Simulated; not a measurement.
# K started in the widest void in diamond Si, 65 atoms, charge +1, part 3 of 4

PAW.

**4. Elastic band between the two sites**

File in.yaml:

```yaml
crystal:
  lattice:
    - [10.865579, 0.000000, 0.000000]
    - [0.000000, 10.865579, 0.000000]
    - [0.000000, 0.000000, 10.865579]
  atoms:
    - { symbol: Si, position: [0.999796, 0.999582, 0.999664] }
    - { symbol: Si, position: [0.997922, 0.997786, 0.498769] }
    - { symbol: Si, position: [0.997922, 0.498738, 0.997690] }
    - { symbol: Si, position: [0.997658, 0.501003, 0.501024] }
    - { symbol: Si, position: [0.498936, 0.997792, 0.997770] }
    - { symbol: Si, position: [0.501172, 0.997584, 0.501010] }
    - { symbol: Si, position: [0.501165, 0.501004, 0.997505] }
    - { symbol: Si, position: [0.512473, 0.512338, 0.512282] }
    - { symbol: Si, position: [0.124810, 0.124577, 0.124566] }
    - { symbol: Si, position: [0.117035, 0.116860, 0.633142] }
    - { symbol: Si, position: [0.116946, 0.633154, 0.116787] }
    - { symbol: Si, position: [0.125399, 0.624761, 0.624746] }
    - { symbol: Si, position: [0.633419, 0.116787, 0.116828] }
    - { symbol: Si, position: [0.624961, 0.125289, 0.624746] }
    - { symbol: Si, position: [0.624899, 0.624753, 0.125235] }
    - { symbol: Si, position: [0.634069, 0.633926, 0.633992] }
    - { symbol: Si, position: [0.248239, 0.247975, 0.997279] }
    - { symbol: Si, position: [0.238837, 0.238544, 0.511218] }
    - { symbol: Si, position: [0.250791, 0.751814, 0.997783] }
    - { symbol: Si, position: [0.248710, 0.752475, 0.501218] }
    - { symbol: Si, position: [0.752123, 0.250487, 0.997756] }
    - { symbol: Si, position: [0.752663, 0.248498, 0.501133] }
    - { symbol: Si, position: [0.749708, 0.749499, 0.000145] }
    - { symbol: Si, position: [0.752362, 0.752056, 0.499248] }
    - { symbol: Si, position: [0.374588, 0.374524, 0.116013] }
    - { symbol: Si, position: [0.375464, 0.375338, 0.633916] }
    - { symbol: Si, position: [0.375152, 0.874987, 0.124146] }
    - { symbol: Si, position: [0.375246, 0.875193, 0.625860] }
    - { symbol: Si, position: [0.875108, 0.375047, 0.124127] }
    - { symbol: Si, position: [0.875203, 0.375155, 0.625875] }
    - { symbol: Si, position: [0.875002, 0.874908, 0.124615] }
    - { symbol: Si, position: [0.875352, 0.875204, 0.625791] }
    - { symbol: Si, position: [0.248143, 0.997298, 0.248060] }
    - { symbol: Si, position: [0.250673, 0.997783, 0.751930] }
    - { symbol: Si, position: [0.238611, 0.511241, 0.238559] }
    - { symbol: Si, position: [0.248613, 0.501208, 0.752493] }
    - { symbol: Si, position: [0.752007, 0.997754, 0.250646] }
    - { symbol: Si, position: [0.749670, 0.000139, 0.749557] }
    - { symbol: Si, position: [0.752647, 0.501208, 0.248466] }
    - { symbol: Si, position: [0.752246, 0.499150, 0.752181] }
    - { symbol: Si, position: [0.374724, 0.116090, 0.374378] }
    - { symbol: Si, position: [0.375242, 0.124165, 0.874877] }
    - { symbol: Si, position: [0.375464, 0.633942, 0.375234] }
    - { symbol: Si, position: [0.375350, 0.625870, 0.875020] }
    - { symbol: Si, position: [0.875153, 0.124163, 0.374971] }
    - { symbol: Si, position: [0.875154, 0.124546, 0.874844] }
    - { symbol: Si, position: [0.875307, 0.625874, 0.375074] }
    - { symbol: Si, position: [0.875332, 0.625751, 0.875139] }
    - { symbol: Si, position: [0.997477, 0.248022, 0.247936] }
    - { symbol: Si, position: [0.997930, 0.250579, 0.751783] }
    - { symbol: Si, position: [0.997953, 0.751896, 0.250523] }
    - { symbol: Si, position: [0.000324, 0.749543, 0.749539] }
    - { symbol: Si, position: [0.511464, 0.238555, 0.238426] }
    - { symbol: Si, position: [0.501411, 0.248542, 0.752441] }
    - { symbol: Si, position: [0.501409, 0.752560, 0.248486] }
    - { symbol: Si, position: [0.499335, 0.752243, 0.752105] }
    - { symbol: Si, position: [0.116132, 0.374421, 0.374517] }
    - { symbol: Si, position: [0.124327, 0.374931, 0.874922] }
    - { symbol: Si, position: [0.124299, 0.874906, 0.375043] }
    - { symbol: Si, position: [0.124771, 0.874859, 0.874959] }
    - { symbol: Si, position: [0.634057, 0.375291, 0.375252] }
    - { symbol: Si, position: [0.626060, 0.375078, 0.875188] }
    - { symbol: Si, position: [0.626063, 0.875064, 0.375232] }
    - { symbol: Si, position: [0.625913, 0.875158, 0.875230] }
    - { symbol: K, position: [0.375322, 0.375070, 0.374944] }
  symmetry: { detect: false }
kpoints:
  mp_grid: { grid: [1, 1, 1], shift: [0.25, 0.25, 0.25] }
hamiltonian:
  xc: pbesol
total_charge: 1
scf:
  occupations: { method: fermi_dirac, width: 0.01 }
neb:
  images: 5
  f_tol: 0.06
  max_iterations: 90
  relax_end_points: true
  final_atoms:
    - { symbol: Si, position: [0.999796, 0.999582, 0.999664] }
    - { symbol: Si, position: [0.997922, 0.997786, 0.498769] }
    - { symbol: Si, position: [0.997922, 0.498738, 0.997690] }
    - { symbol: Si, position: [0.997658, 0.501003, 0.501024] }
    - { symbol: Si, position: [0.498936, 0.997792, 0.997770] }
    - { symbol: Si, position: [0.501172, 0.997584, 0.501010] }
    - { symbol: Si, position: [0.501165, 0.501004, 0.997505] }
    - { symbol: Si, position: [0.512473, 0.512338, 0.512282] }
    - { symbol: Si, position: [0.124810, 0.124577, 0.124566] }
    - { symbol: Si, position: [0.117035, 0.116860, 0.633142] }
    - { symbol: Si, position: [0.116946, 0.633154, 0.116787] }
    - { symbol: Si, position: [0.125399, 0.624761, 0.624746] }
    - { symbol: Si, position: [0.633419, 0.116787, 0.116828] }
    - { symbol: Si, position: [0.624961, 0.125289, 0.624746] }
    - { symbol: Si, position: [0.624899, 0.624753, 0.125235] }
    - { symbol: Si, position: [0.634069, 0.633926, 0.633992] }
    - { symbol: Si, position: [0.248239, 0.247975, 0.997279] }
    - { symbol: Si, position: [0.238837, 0.238544, 0.511218] }
    - { symbol: Si, position: [0.250791, 0.751814, 0.997783] }
    - { symbol: Si, position: [0.248710, 0.752475, 0.501218] }
    - { symbol: Si, position: [0.752123, 0.250487, 0.997756] }
    - { symbol: Si, position: [0.752663, 0.248498, 0.501133] }
    - { symbol: Si, position: [0.749708, 0.749499, 0.000145] }
    - { symbol: Si, position: [0.752362, 0.752056, 0.499248] }
    - { symbol: Si, position: [0.374588, 0.374524, 0.116013] }
    - { symbol: Si, position: [0.375464, 0.375338, 0.633916] }
    - { symbol: Si, position: [0.375152, 0.874987, 0.124146] }
    - { symbol: Si, position: [0.375246, 0.875193, 0.625860] }
    - { symbol: Si, position: [0.875108, 0.375047, 0.124127] }
    - { symbol: Si, position: [0.875203, 0.375155, 0.625875] }
    - { symbol: Si, position: [0.875002, 0.874908, 0.124615] }
    - { symbol: Si, position: [0.875352, 0.875204, 0.625791] }
    - { symbol: Si, position: [0.248143, 0.997298, 0.248060] }
    - { symbol: Si, position: [0.250673, 0.997783, 0.751930] }
    - { symbol: Si, position: [0.238611, 0.511241, 0.238559] }
    - { symbol: Si, position: [0.248613, 0.501208, 0.752493] }
    - { symbol: Si, position: [0.752007, 0.997754, 0.250646] }
    - { symbol: Si, position: [0.749670, 0.000139, 0.749557] }
    - { symbol: Si, position: [0.752647, 0.501208, 0.248466] }
    - { symbol: Si, position: [0.752246, 0.499150, 0.752181] }
    - { symbol: Si, position: [0.374724, 0.116090, 0.374378] }
    - { symbol: Si, position: [0.375242, 0.124165, 0.874877] }
    - { symbol: Si, position: [0.375464, 0.633942, 0.375234] }
    - { symbol: Si, position: [0.375350, 0.625870, 0.875020] }
    - { symbol: Si, position: [0.875153, 0.124163, 0.374971] }
    - { symbol: Si, position: [0.875154, 0.124546, 0.874844] }
    - { symbol: Si, position: [0.875307, 0.625874, 0.375074] }
    - { symbol: Si, position: [0.875332, 0.625751, 0.875139] }
    - { symbol: Si, position: [0.997477, 0.248022, 0.247936] }
    - { symbol: Si, position: [0.997930, 0.250579, 0.751783] }
    - { symbol: Si, position: [0.997953, 0.751896, 0.250523] }
    - { symbol: Si, position: [0.000324, 0.749543, 0.749539] }
    - { symbol: Si, position: [0.511464, 0.238555, 0.238426] }
    - { symbol: Si, position: [0.501411, 0.248542, 0.752441] }
    - { symbol: Si, position: [0.501409, 0.752560, 0.248486] }
    - { symbol: Si, position: [0.499335, 0.752243, 0.752105] }
    - { symbol: Si, position: [0.116132, 0.374421, 0.374517] }
    - { symbol: Si, position: [0.124327, 0.374931, 0.874922] }
    - { symbol: Si, position: [0.124299, 0.874906, 0.375043] }
    - { symbol: Si, position: [0.124771, 0.874859, 0.874959] }
    - { symbol: Si, position: [0.634057, 0.375291, 0.375252] }
    - { symbol: Si, position: [0.626060, 0.375078, 0.875188] }
    - { symbol: Si, position: [0.626063, 0.875064, 0.375232] }
    - { symbol: Si, position: [0.625913, 0.875158, 0.875230] }
    - { symbol: K, position: [0.250322, 0.250070, 0.249944] }
```

On the command line:

```bash
$ dft run in.yaml --threads 4 --pin off --max-ram 38950MiB --runs-dir r --events-out ev --progress --plain --backend cuda --devices 0, --max-vram 37GiB
```

The log of the run:

```text
Pseudopotentials: kind: paw
Functional definition: PBEsol
  exchange = pbesol_x
  correlation = pbesol_c
parallel-image band execution: 3 concurrent image workers
NEB image 0
Crystal: 65 atoms, lattice volume = 1282.799 Å³
Basis set: ecut = 420 eV, 25173 PW (Γ), exchange–correlation on 150×150×150 points (8 copies of the dense FFT grid, shifted against one another)
Bands: 197, of which v1, the nominal top of the filled ones, is band 132 counted from 1 (131 counted from 0)
Symmetry: 1 space group operations
k-points: 1
Non-local potential: Si, projectors of the file, l = 0: 2, l = 1: 2, l = 2: 2
Non-local potential: K, projectors of the file, l = 0: 3, l = 1: 2, l = 2: 2
PAW form: soft (Blöchl's): semilocal exchange-correlation on the pseudo side does not see the compensation charge
PAW frozen core: Si, regenerated for the run's functional, and the local potential with it (the file was generated under x = pbe(κ = 0.804, μ = 0.2195149727645171), c = pbe(β = 0.06672455060314922))
PAW frozen core: K, regenerated for the run's functional, and the local potential with it (the file was generated under x = pbe(κ = 0.804, μ = 0.2195149727645171), c = pbe(β = 0.06672455060314922))
PAW one-centre angular grid: Si, 110 points (default); XC on 64 Gauss nodes
PAW one-centre angular grid: K, 110 points (default); XC on 64 Gauss nodes
Initial density: superposition of atomic densities (neutral atoms scaled as one to the charged cell's electrons: chi_scale 0, normalization atom), corrected by the library's trained network
Initial wavefunctions: pseudopotential atomic-orbital guess
Functional: x = pbesol(κ = 0.804, μ = 0.12345679012345678), c = pbesol(β = 0.046)
SCF iter   1: F=—  HF=-41294.391134 eV  |F-HF|=—  |Δ(HF+E_count)|=         —  Δρ=3.66e-3  dr2=3.21e-1  ethr=1.77e-3  ⟨swp⟩=6.0  Hψ=901  notcnv=0  defer=47
preconditioner: auto → Resta (q_TF=auto, 2.096 Å⁻¹)  ε∞=5.4  [insulator: Δε(μ)=1.004 eV  Ē_g=7.992 eV  σ=0.010 eV  W_gap=1.00  n_scr=202 (ndim 8)  ℏωp=16.8 eV  f_vac=0.000  D(μ)=0.00/eV (n_scr^D=0)  ε∞_Penn≈5.4]
SCF iter   2: F=—  HF=-41294.346785 eV  |F-HF|=—  |Δ(HF+E_count)|=   4.43e-2  Δρ=1.94e-3  dr2=5.36e-2  ethr=1.21e-4  ⟨swp⟩=2.0  Hψ=235  notcnv=0  defer=59
SCF iter   3: F=—  HF=-41294.337848 eV  |F-HF|=—  |Δ(HF+E_count)|=   8.94e-3  Δρ=4.72e-4  dr2=3.31e-3  ethr=2.03e-5  ⟨swp⟩=3.0  Hψ=275  notcnv=0  defer=59
SCF iter   4: F=—  HF=-41294.336935 eV  |F-HF|=—  |Δ(HF+E_count)|=   9.12e-4  Δρ=8.60e-5  dr2=1.90e-4  ethr=1.25e-6  ⟨swp⟩=2.0  Hψ=189  notcnv=0  defer=59
SCF iter   5: F=—  HF=-41294.338959 eV  |F-HF|=—  |Δ(HF+E_count)|=   2.02e-3  Δρ=2.99e-5  dr2=1.88e-5  ethr=7.22e-8  ⟨swp⟩=2.0  Hψ=219  notcnv=0  defer=59
SCF iter   6: F=—  HF=-41294.337652 eV  |F-HF|=—  |Δ(HF+E_count)|=   1.31e-3  Δρ=6.93e-6  dr2=1.09e-6  ethr=7.11e-9  ⟨swp⟩=2.0  Hψ=250  notcnv=0  defer=59
SCF iter   7: F=-41294.337652 eV  HF=-41294.337652 eV  |F-HF|=1.75e-9  |Δ(HF+E_count)|=   3.36e-7  Δρ=9.94e-7  dr2=2.03e-8  ethr=3.79e-11  ⟨swp⟩=4.0  Hψ=596  notcnv=0
SCF 1 converged in 7 iterations: F = -41294.337652 eV  dr2 = 2.03e-8
NSCF: frozen V_eff on 1 k-points
NEB image 6
SCF iter   1: F=—  HF=-41292.463326 eV  |F-HF|=—  |Δ(HF+E_count)|=         —  Δρ=3.78e-3  dr2=3.54e-1  ethr=1.77e-3  ⟨swp⟩=6.0  Hψ=905  notcnv=0  defer=45
preconditioner: auto → Resta (q_TF=auto, 2.096 Å⁻¹)  ε∞=5.4  [insulator: Δε(μ)=0.940 eV  Ē_g=7.999 eV  σ=0.010 eV  W_gap=1.00  n_scr=202 (ndim 8)  ℏωp=16.8 eV  f_vac=0.000  D(μ)=0.00/eV (n_scr^D=0)  ε∞_Penn≈5.4]
SCF iter   2: F=—  HF=-41292.408318 eV  |F-HF|=—  |Δ(HF+E_count)|=   5.50e-2  Δρ=2.00e-3  dr2=6.05e-2  ethr=1.34e-4  ⟨swp⟩=2.0  Hψ=229  notcnv=0  defer=59
SCF iter   3: F=—  HF=-41292.397145 eV  |F-HF|=—  |Δ(HF+E_count)|=   1.12e-2  Δρ=4.89e-4  dr2=3.54e-3  ethr=2.29e-5  ⟨swp⟩=2.0  Hψ=203  notcnv=0  defer=59
SCF iter   4: F=—  HF=-41292.396177 eV  |F-HF|=—  |Δ(HF+E_count)|=   9.67e-4  Δρ=1.01e-4  dr2=2.57e-4  ethr=1.34e-6  ⟨swp⟩=2.0  Hψ=234  notcnv=0  defer=59
SCF iter   5: F=—  HF=-41292.398663 eV  |F-HF|=—  |Δ(HF+E_count)|=   2.49e-3  Δρ=3.47e-5  dr2=2.67e-5  ethr=9.73e-8  ⟨swp⟩=2.0  Hψ=250  notcnv=0  defer=59
SCF iter   6: F=—  HF=-41292.397386 eV  |F-HF|=—  |Δ(HF+E_count)|=   1.28e-3  Δρ=8.37e-6  dr2=1.69e-6  ethr=1.01e-8  ⟨swp⟩=2.0  Hψ=269  notcnv=0  defer=59
SCF iter   7: F=-41292.397387 eV  HF=-41292.397387 eV  |F-HF|=3.49e-10  |Δ(HF+E_count)|=   6.77e-7  Δρ=1.42e-6  dr2=4.32e-8  ethr=3.79e-11  ⟨swp⟩=3.0  Hψ=734  notcnv=0
SCF 2 converged in 7 iterations: F = -41292.397387 eV  dr2 = 4.32e-8
NSCF: frozen V_eff on 1 k-points
NEB end point (image 0): max|allowed force component| = 1.966e-2 eV/Å (the criterion of neb.relax_end_points is 1.200e-2)
NEB end point (image 6): max|allowed force component| = 1.916e0 eV/Å (the criterion of neb.relax_end_points is 1.200e-2)
NEB image 0, for its relaxation
Initial density: handed on by an earlier stage of this run
Initial wavefunctions: those handed on with the density
iter 1 solved again at ethr=1.06e-11 eV; its pass at ethr=3.10e-3 eV (dr2=2.80e-8 eV) is discarded
SCF iter   1: F=—  HF=-41294.337743 eV  |F-HF|=—  |Δ(HF+E_count)|=         —  Δρ=1.44e-6  dr2=3.13e-8  ethr=1.06e-11  ⟨swp⟩=2.0  Hψ=681  notcnv=0
preconditioner: auto → Resta (q_TF=auto, 2.096 Å⁻¹)  ε∞=5.4  [insulator: Δε(μ)=1.017 eV  Ē_g=7.989 eV  σ=0.010 eV  W_gap=1.00  n_scr=202 (ndim 8)  ℏωp=16.8 eV  f_vac=0.000  D(μ)=0.00/eV (n_scr^D=0)  ε∞_Penn≈5.4]
NEB image 0, for its relaxation
NEB image 0
NSCF: frozen V_eff on 1 k-points
NEB end point (image 0): relaxed in 6 SCF iterations, 0.000188 eV lower, largest move of an atom 0.003 Å; not tested for a saddle point
NEB image 6, for its relaxation
[... from here the SCF cycle lines were not kept, up to the last twenty ...]
preconditioner: auto → Resta (q_TF=auto, 2.096 Å⁻¹)  ε∞=5.4  [insulator: Δε(μ)=0.958 eV  Ē_g=7.997 eV  σ=0.010 eV  W_gap=1.00  n_scr=202 (ndim 8)  ℏωp=16.8 eV  f_vac=0.000  D(μ)=0.00/eV (n_scr^D=0)  ε∞_Penn≈5.4]
NEB image 6, for its relaxation
preconditioner: auto → Resta (q_TF=auto, 2.096 Å⁻¹)  ε∞=5.4  [insulator: Δε(μ)=1.017 eV  Ē_g=7.994 eV  σ=0.010 eV  W_gap=1.00  n_scr=202 (ndim 8)  ℏωp=16.8 eV  f_vac=0.000  D(μ)=0.00/eV (n_scr^D=0)  ε∞_Penn≈5.4]
NEB image 6, for its relaxation
preconditioner: auto → Resta (q_TF=auto, 2.096 Å⁻¹)  ε∞=5.4  [insulator: Δε(μ)=1.019 eV  Ē_g=7.991 eV  σ=0.010 eV  W_gap=1.00  n_scr=202 (ndim 8)  ℏωp=16.8 eV  f_vac=0.000  D(μ)=0.00/eV (n_scr^D=0)  ε∞_Penn≈5.4]
NEB image 6, for its relaxation
preconditioner: auto → Resta (q_TF=auto, 2.096 Å⁻¹)  ε∞=5.4  [insulator: Δε(μ)=1.020 eV  Ē_g=7.989 eV  σ=0.010 eV  W_gap=1.00  n_scr=202 (ndim 8)  ℏωp=16.8 eV  f_vac=0.000  D(μ)=0.00/eV (n_scr^D=0)  ε∞_Penn≈5.4]
NEB image 6, for its relaxation
NEB image 6
NSCF: frozen V_eff on 1 k-points
NEB end point (image 6): relaxed in 28 SCF iterations, 1.940448 eV lower, largest move of an atom 0.227 Å; not tested for a saddle point
NEB image 1
preconditioner: auto → Resta (q_TF=auto, 2.096 Å⁻¹)  ε∞=5.4  [insulator: Δε(μ)=0.990 eV  Ē_g=7.992 eV  σ=0.010 eV  W_gap=1.00  n_scr=202 (ndim 8)  ℏωp=16.8 eV  f_vac=0.000  D(μ)=0.00/eV (n_scr^D=0)  ε∞_Penn≈5.4]
NEB image 2
preconditioner: auto → Resta (q_TF=auto, 2.096 Å⁻¹)  ε∞=5.4  [insulator: Δε(μ)=0.969 eV  Ē_g=7.995 eV  σ=0.010 eV  W_gap=1.00  n_scr=202 (ndim 8)  ℏωp=16.8 eV  f_vac=0.000  D(μ)=0.00/eV (n_scr^D=0)  ε∞_Penn≈5.4]
NEB image 3
preconditioner: auto → Resta (q_TF=auto, 2.096 Å⁻¹)  ε∞=5.4  [insulator: Δε(μ)=0.961 eV  Ē_g=8.001 eV  σ=0.010 eV  W_gap=1.00  n_scr=202 (ndim 8)  ℏωp=16.8 eV  f_vac=0.000  D(μ)=0.00/eV (n_scr^D=0)  ε∞_Penn≈5.4]
NEB image 4
NEB image 5
NEB iter   1: max|band force component| = 1.943e0 eV/Å  barrier→ = 2.5652 eV  barrier← = 2.5652 eV  Δτ_max = 0.1804 Å  (55 SCF iters)
[... 10 lines left out ...]
NEB iter   2: max|band force component| = 6.395e-1 eV/Å  barrier→ = 1.4752 eV  barrier← = 1.4752 eV  Δτ_max = 0.0597 Å  (35 SCF iters)
[... 8 lines left out ...]
NEB iter   3: max|band force component| = 6.706e-2 eV/Å  barrier→ = 1.3626 eV  barrier← = 1.3626 eV  CI = image 3  Δτ_max = 0.0114 Å  (31 SCF iters)
[... 77 lines left out ...]
NEB iter   4: max|band force component| = 1.380e-2 eV/Å  barrier→ = 1.3576 eV  barrier← = 1.3576 eV  CI = image 3  Δτ_max = 0.0000 Å  (189 SCF iters)
SCF converged after 5 iterations
Free energy (F): -41292.980191 eV
Harris-Foulkes:  -41292.980191 eV  (|F-HF|=1.19e-9)
Internal energy: -41292.980191 eV  (E = F + TS)
E sigma→0 (E₀):  -41292.980191 eV
Fermi energy:    6.513951 eV
--- Per-component energies (eV) ---
  E_band       = 237.662219
  E_kinetic    = 2840.075899
  E_local      = -2501.519319  (includes V_loc(G=0)·N_el)
  E_nonlocal   = 1683.786224
  E_hartree    = 781.218433
  E_xc         = -3631.370428
  E_vxc        = -3158.885161  (∫ρ·V_xc dr)
  E_paw        = -32694.897181  (= ΣΔE_a)
  E_vpaw       = -188.233540  (= ΣTr[D̂ρ^β])
  E_aug_tail   = 0.000380  (compensation charges beyond the density's cutoff)
  E_ewald      = -7772.401965
  E_core_change = 2.127767  (= ΣΔE_core)
  E_smearing   = -0.000000  (= −TS)
  E_closure    = -0.000000  (closes the sum)
  E_deformation_potential = 12.865117  (in the stress; not in F)
  Σ components = -41292.980191   (vs F -41292.980191, Δ=0.00e0)
--- Forces (eV/Å), atoms counted from 1 ---
  atom   1  Si     0.00389076     0.00389090     0.00389255
  atom   2  Si    -0.00487135    -0.00487543    -0.00728207
[... 1 atom left out ...]
  atom   4  Si     0.00920446     0.00994490     0.00995163
[... 1 atom left out ...]
  atom   6  Si     0.00994431     0.00917974     0.00990912
  atom   7  Si     0.00991954     0.00992370     0.00917527
  atom   8  Si     0.00155058     0.00156226     0.00156593
[... 1 atom left out ...]
  atom  10  Si    -0.00994571    -0.00996472    -0.00925126
  atom  11  Si    -0.00996331    -0.00925819    -0.00996935
[... 1 atom left out ...]
  atom  13  Si    -0.00924794    -0.00994647    -0.00996748
[... 4 atoms left out ...]
  atom  18  Si     0.00948759     0.00965097     0.00256337
[... 6 atoms left out ...]
  atom  25  Si    -0.00953649    -0.00962343    -0.00222948
  atom  26  Si     0.00024444     0.00018158     0.00824746
[... 8 atoms left out ...]
  atom  35  Si     0.00963289     0.00255278     0.00949233
[... 5 atoms left out ...]
  atom  41  Si    -0.00965378    -0.00227363    -0.00951528
[... 11 atoms left out ...]
  atom  53  Si     0.00255758     0.00952631     0.00960463
[... 3 atoms left out ...]
  atom  57  Si    -0.00229798    -0.00954248    -0.00968990
[... 3 atoms left out ...]
  atom  61  Si     0.00830249     0.00026188     0.00021238
[... 3 atoms left out ...]
  atom  65  K     -0.00009946    -0.00017804    -0.00011162
  max |Σ_I F_I| component: 1.44e-6 eV/Å
--- Band table (eV) ---
  k-point 0: bands = [... 120 lower levels ..., "5.1019", "5.1095", "5.1099", "5.1604", "5.1604", "5.2553", "5.2553", "5.6278", "5.6970", "5.6970", "6.0506", "6.0506", "6.9773", "6.9773", "7.2189", "7.5606", "7.5719", "7.5719", "7.8324", "8.0620", "8.0620", "8.1442", "8.1840", "8.1840", ... 53 higher levels ...]
--- NEB band (7 images, 4 band iterations, 310 SCF iterations, 34 more in tests of the images' electronic states and relaxations of end points) ---
  forward barrier  = 1.357649 eV
  backward barrier = 1.357644 eV
  lagrangian_above_aufbau_ev (what the smearing adds, to first order; not taken off the barriers): saddle image -0.000000 eV, end points -0.000000 and -0.000000 eV
  climbing image's point = a first-order saddle point (lowest curvatures found: -4.09 and 1.09 eV/Å²)
  energies are F+E_penalty+E_count in eV, relative to image 0
  image     s (Å)  Δ vs image 0  max|band force component| (eV/Å)
      0    0.0000      0.000000                                 —
      1    0.5067      0.220803                          9.006e-3
      2    1.0133      0.907430                          1.380e-2
  *   3    1.5198      1.357649                          9.982e-3
      4    2.0266      0.906873                          1.349e-2
      5    2.5334      0.220210                          8.998e-3
      6    3.0403      0.000005                                 —
  saddle-point geometry (image 3):
  cell:  # Å, volume = 1282.7990 Å³
    - [10.865579, 0.0, 0.0]
    - [0.0, 10.865579, 0.0]
    - [0.0, 0.0, 10.865579]
  atoms:
    - { symbol: Si, position: [1.004297746013576, 1.0041261849079504, 1.0041152824008417] }
    - { symbol: Si, position: [0.9974030611865987, 0.9972313468501792, 0.5006709091634373] }
[... 5 atoms left out ...]
    - { symbol: Si, position: [0.49507279009245575, 0.49490095504180365, 0.49488951862473946] }
[... 9 atoms left out ...]
    - { symbol: Si, position: [0.23755807237269796, 0.23737301401570646, 0.5214261267306545] }
[... 6 atoms left out ...]
    - { symbol: Si, position: [0.3876493690021011, 0.3874883983549999, 0.10341105132383878] }
    - { symbol: Si, position: [0.371922001710949, 0.3717521929969846, 0.6256034286041243] }
[... 8 atoms left out ...]
    - { symbol: Si, position: [0.23754488104681332, 0.5214365707258728, 0.23737405319751045] }
[... 5 atoms left out ...]
    - { symbol: Si, position: [0.3876610505742881, 0.1034227255185911, 0.3874664524546109] }
[... 11 atoms left out ...]
    - { symbol: Si, position: [0.5216078974863697, 0.23738396126504221, 0.23736238460415798] }
[... 7 atoms left out ...]
    - { symbol: Si, position: [0.6257849989300488, 0.37174876371179993, 0.37174050411704324] }
[... 3 atoms left out ...]
    - { symbol: K, position: [0.3125998574482749, 0.31242853131943454, 0.3124170543128174] }
```

Run time: 84 s. Hardware: 1 × NVIDIA H100 80GB HBM3 with 4 threads of AMD EPYC 7R13, shared host; peak host memory 1.9 GiB.

The converged band, image by image:

```tsv
image	path (Å)	energy (eV)	K65: x	y	z (Å)
0	0.00	0.000	4.077	4.076	4.076
1	0.51	0.221	3.923	3.921	3.921
2	1.01	0.907	3.678	3.676	3.676
3	1.52	1.358	3.397	3.395	3.395
4	2.03	0.907	3.115	3.113	3.113
5	2.53	0.220	2.870	2.868	2.868
6	3.04	0.000	2.716	2.714	2.714
```


The barrier read from these images is 1.36 eV, at the single k point (¼, ¼, ¼) in a cell of 65 atoms.

(Continued in part 4 of 4.)
